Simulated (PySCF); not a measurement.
# C5H11FOSi: runs on many settings, part 3 of 3

PySCF 2.14.0. Atoms count from 0.

### Step 5. Nuclear shieldings: PBE0/ANO-RCC-VDZP

What the job is given:

```
{"job": {"kind": "nmr", "xc": "PBE0", "basis": "ANO-RCC-VDZP", "pop": true, "scf": {"conv": 1e-06}}, "charge": 0, "multiplicity": 1}
F      3.277204     0.180733    -0.554398
C      2.333183     0.821051     0.206742
C      0.927221     0.382878    -0.211025
C      0.703251    -1.104963     0.063281
Si    -1.091757    -1.561424    -0.361847
C     -2.046457    -0.076804     0.349892
C     -1.286538     1.214000     0.039823
O      0.043712     1.216824     0.510072
H      2.462898     1.896364     0.054864
H      2.524742     0.563730     1.252438
H      0.813625     0.574174    -1.292629
H      1.431684    -1.677126    -0.509293
H      0.901391    -1.288923     1.120745
H     -1.491749    -2.819999     0.267954
H     -1.268487    -1.615846    -1.818991
H     -3.054677     0.007705    -0.053083
H     -2.137978    -0.169833     1.432826
H     -1.755243     2.066510     0.540730
H     -1.295828     1.400203    -1.045564
```

With the program's defaults for keys left out, this is: GIAO PBE0/ANO-RCC-VDZP NMR shielding, non-relativistic, gas phase.

Log:

```text
final grid: 149872 points
cycle   1  E = -661.0666890081  dE =  9.120e-01  |g| = 6.950e-01  |ddm| = 5.786e+00
cycle   2  E = -660.9777574869  dE =  8.893e-02  |g| = 9.856e-01  |ddm| = 1.486e+00
cycle   3  E = -661.1629743281  dE = -1.852e-01  |g| = 9.090e-02  |ddm| = 9.228e-01
cycle   4  E = -661.1643229296  dE = -1.349e-03  |g| = 4.074e-02  |ddm| = 1.105e-01
cycle   5  E = -661.1646861541  dE = -3.632e-04  |g| = 9.380e-03  |ddm| = 4.445e-02
cycle   6  E = -661.1647011461  dE = -1.499e-05  |g| = 3.624e-03  |ddm| = 9.555e-03
cycle   7  E = -661.1647035987  dE = -2.453e-06  |g| = 5.624e-04  |ddm| = 3.075e-03
cycle   8  E = -661.1647036672  dE = -6.853e-08  |g| = 1.563e-04  |ddm| = 6.912e-04
converged SCF energy = -661.1647036672

GIAO shielding tensors (ppm)
atom      isotropic    diamagn.    paramagn.     s11        s22        s33       span
  0 F      442.860     465.837     -22.977    405.895    437.332    485.354     79.458
  1 C       99.824     237.402    -137.577     70.295     84.582    144.597     74.302
  2 C      110.183     241.202    -131.019     84.182     92.573    153.793     69.611
  3 C      175.262     241.312     -66.051    158.010    174.152    193.623     35.613
  4 Si     454.796     890.093    -435.296    435.047    454.019    475.322     40.275
  5 C      178.126     239.492     -61.367    159.552    186.205    188.619     29.067
  6 C      119.296     237.412    -118.115     90.096    100.424    167.368     77.272
  7 O      276.402     391.492    -115.091    250.145    269.562    309.498     59.353
  8 H       27.134      29.006      -1.872     23.410     28.370     29.622      6.213
  9 H       27.754      29.798      -2.045     24.206     28.941     30.113      5.907
 10 H       28.166      32.504      -4.338     25.794     27.103     31.602      5.808
 11 H       30.300      30.364      -0.064     25.337     29.408     36.156     10.820
 12 H       31.124      31.871      -0.747     27.269     29.565     36.538      9.270
 13 H       27.430      29.555      -2.125     24.432     24.725     33.134      8.702
 14 H       27.469      30.964      -3.495     24.683     25.228     32.495      7.812
 15 H       31.052      28.713       2.339     27.068     27.893     38.195     11.128
 16 H       30.623      30.205       0.418     27.115     28.219     36.536      9.421
 17 H       27.255      29.416      -2.161     21.683     27.289     32.792     11.109
 18 H       28.152      31.152      -3.000     23.281     28.303     32.872      9.591
```

Run time: 69 s. Hardware: 1 thread of Intel Xeon at 2.70GHz, shared host; peak memory 0.81 GiB.

In short: δ C1 90.6, C2 80.2, C6 71.1, C3 15.1, H8 4.63, H17 4.51 ppm.

### Step 6. Excited states and response: PW91/6-31++G**

Settings changed since step 5:

```diff
@@ -1,2 +1,2 @@
-{"job": {"kind": "nmr", "xc": "PBE0", "basis": "ANO-RCC-VDZP", "pop": true, "scf": {"conv": 1e-06}}, "charge": 0, "multiplicity": 1}
+{"job": {"kind": "uv", "xc": "PW91", "basis": "6-31++G**", "nstates": 6, "ntriplets": 2, "tda": true, "scf": {"level_shift": 0.3}}, "charge": 0, "multiplicity": 1}
 F      3.277204     0.180733    -0.554398
```

With the program's defaults for keys left out, this is: TDA PW91/6-31++G**, vertical, gas phase, core orbitals frozen in the response.

Log:

```text
final grid: 149872 points
cycle   1  E = -661.4108894734  dE =  7.153e-01  |g| = 7.926e-01  |ddm| = 4.900e+00
cycle   2  E = -661.4037832220  dE =  7.106e-03  |g| = 9.204e-01  |ddm| = 2.245e+00
cycle   3  E = -661.5330851524  dE = -1.293e-01  |g| = 2.300e-01  |ddm| = 6.446e-01
cycle   4  E = -661.5433946237  dE = -1.031e-02  |g| = 5.956e-02  |ddm| = 3.217e-01
cycle   5  E = -661.5441292529  dE = -7.346e-04  |g| = 8.681e-03  |ddm| = 1.337e-01
cycle   6  E = -661.5441524349  dE = -2.318e-05  |g| = 5.432e-03  |ddm| = 5.167e-02
cycle   7  E = -661.5441585554  dE = -6.120e-06  |g| = 2.014e-03  |ddm| = 1.942e-02
cycle   8  E = -661.5441596225  dE = -1.067e-06  |g| = 5.005e-04  |ddm| = 9.307e-03
cycle   9  E = -661.5441597449  dE = -1.224e-07  |g| = 1.599e-04  |ddm| = 4.988e-03
cycle  10  E = -661.5441597696  dE = -2.473e-08  |g| = 8.667e-05  |ddm| = 2.255e-03
cycle  11  E = -661.5441597766  dE = -7.022e-09  |g| = 4.733e-05  |ddm| = 1.117e-03
cycle  12  E = -661.5441597787  dE = -2.045e-09  |g| = 2.476e-05  |ddm| = 6.282e-04
cycle  13  E = -661.5441597793  dE = -5.944e-10  |g| = 1.272e-05  |ddm| = 3.384e-04
level shift removed, Fock matrix diagonalised once more
converged SCF energy = -661.5441597793

Static polarisability (au): isotropic 90.339, principal 78.998 91.559 100.460

Singlet excitations
state   eV       nm        f      main configurations
  1   5.4981    225.5   0.00791   H->L 0.99
  2   5.6059    221.2   0.00432   H->L+1 1.00
  3   5.8432    212.2   0.02551   H->L+2 1.00
  4   6.0294    205.6   0.00305   H->L+3 1.00
  5   6.1777    200.7   0.00579   H->L+4 0.94
  6   6.3100    196.5   0.00445   H->L+5 0.89

Triplet excitations (Tamm-Dancoff, eV): 5.3999 5.5636
```

Wall time 92 s (1 thread of Intel Xeon at 2.70GHz, shared host); peak memory 0.75 GiB.

In short: HOMO -6.11 eV, LUMO -0.65 eV; lowest singlet 5.50 eV.

### Step 7. Run by run: NMR shifts

Shifts (ppm) of some atoms, chosen among heavy atoms and hydrogens apart, with basis size and wall time:

| run | C6 | C3 | C5 | H8 | H11 | Si4 | O7 | functions | time |
| --- | --- | --- | --- | --- | --- | --- | --- | --- | --- |
| PBE0/pcSseg-1 | 72.3 | 14.1 | 11.3 | 4.86 | 1.21 | -52.8 | 61.3 | 198 | 53 s |
| PBE0/ANO-RCC-VDZP | 71.1 | 15.1 | 12.3 | 4.63 | 1.46 | -63.1 | 58.0 | 171 | 69 s |

### Step 8. Run by run: electronic excitations

Excitations and ground-state properties, with basis size and wall time:

| run | lowest singlet (eV) | brightest (eV) | f | gap (eV) | α (Å³) | μ (D) | functions | time |
| --- | --- | --- | --- | --- | --- | --- | --- | --- |
| PBE0/def2-SVPD | 7.13 | 7.87 | 0.028 | 8.24 | 13.15 | 1.79 | 258 | 85 s |
| PW91/6-31++G** | 5.50 | 5.84 | 0.026 | 5.46 | 13.39 | 1.77 | 214 | 92 s |

### Step 9. Outcome

What follows sums up all 3 parts.

| quantity | value |
| --- | --- |
| 13C shifts against TMS (PBE0/pcSseg-1) | 91.2, 80.2, 72.3, 14.1, 11.3 ppm |
| 1H shifts against TMS (PBE0/pcSseg-1) | 4.86, 4.60, 4.30, 4.28, 4.22, 3.64, 3.49, 1.21, 1.15, 0.58, 0.54 ppm |
| 19F shifts against CFCl3 (PBE0/pcSseg-1) | -263.0 ppm |
| 29Si shifts against TMS (PBE0/pcSseg-1) | -52.8 ppm |
| 17O shifts against H2O (PBE0/pcSseg-1) | 61.3 ppm |
| lowest singlet (PBE0/def2-SVPD) | 7.13 eV (174 nm), f = 0.008 |
| brightest single state of those computed | state 6, 7.87 eV, f = 0.028 |
| lowest triplet | 6.96 eV |
| largest coupling of the table (PBE0/6-31++G**) | 1J(Si,H) Si4–H13, -177.2 Hz |
| range of the shift of Si4 | -63.1 to -52.8 ppm |
| range of the lowest singlet | 5.50 to 7.13 eV |

**Reading.** Single values in the summary come from the first run of each kind that ended normally (PBE0/pcSseg-1; PBE0/def2-SVPD; PBE0/6-31++G**), which need not be the best level. The lowest singlet, at 7.13 eV, is HOMO→LUMO 0.90 and is weak; of the 6 states computed, the strongest absorption comes from state 6 at 7.87 eV (the last computed, so partners may be missing). The lowest triplet lies 0.17 eV below the lowest singlet (triplets in Tamm-Dancoff, singlets in full TDDFT). States above −ε(HOMO) lie where TDDFT describes them poorly and they hang on the basis; the brightest is among them. Of the pairs tabulated at PBE0/6-31++G**, Si4–H13 couples most strongly (-177.2 Hz; Fermi contact -177.3 Hz). Couplings across rotatable bonds belong to this one conformer; where others are populated, the observed values are averages. In ppm, Si4 moves most: its shift spreads over 10.3 ppm, from -63.1 (PBE0/ANO-RCC-VDZP) to -52.8 (PBE0/pcSseg-1). The lowest singlet runs from 5.50 eV (PW91/6-31++G**) to 7.13 eV (PBE0/def2-SVPD), while the orbital gap spans 5.46 to 8.24 eV. The lowest state need not be the same one in every run. The runs solved for a few states only, so the brightest column depends on that window. Couplings from bases without tight functions are rough.
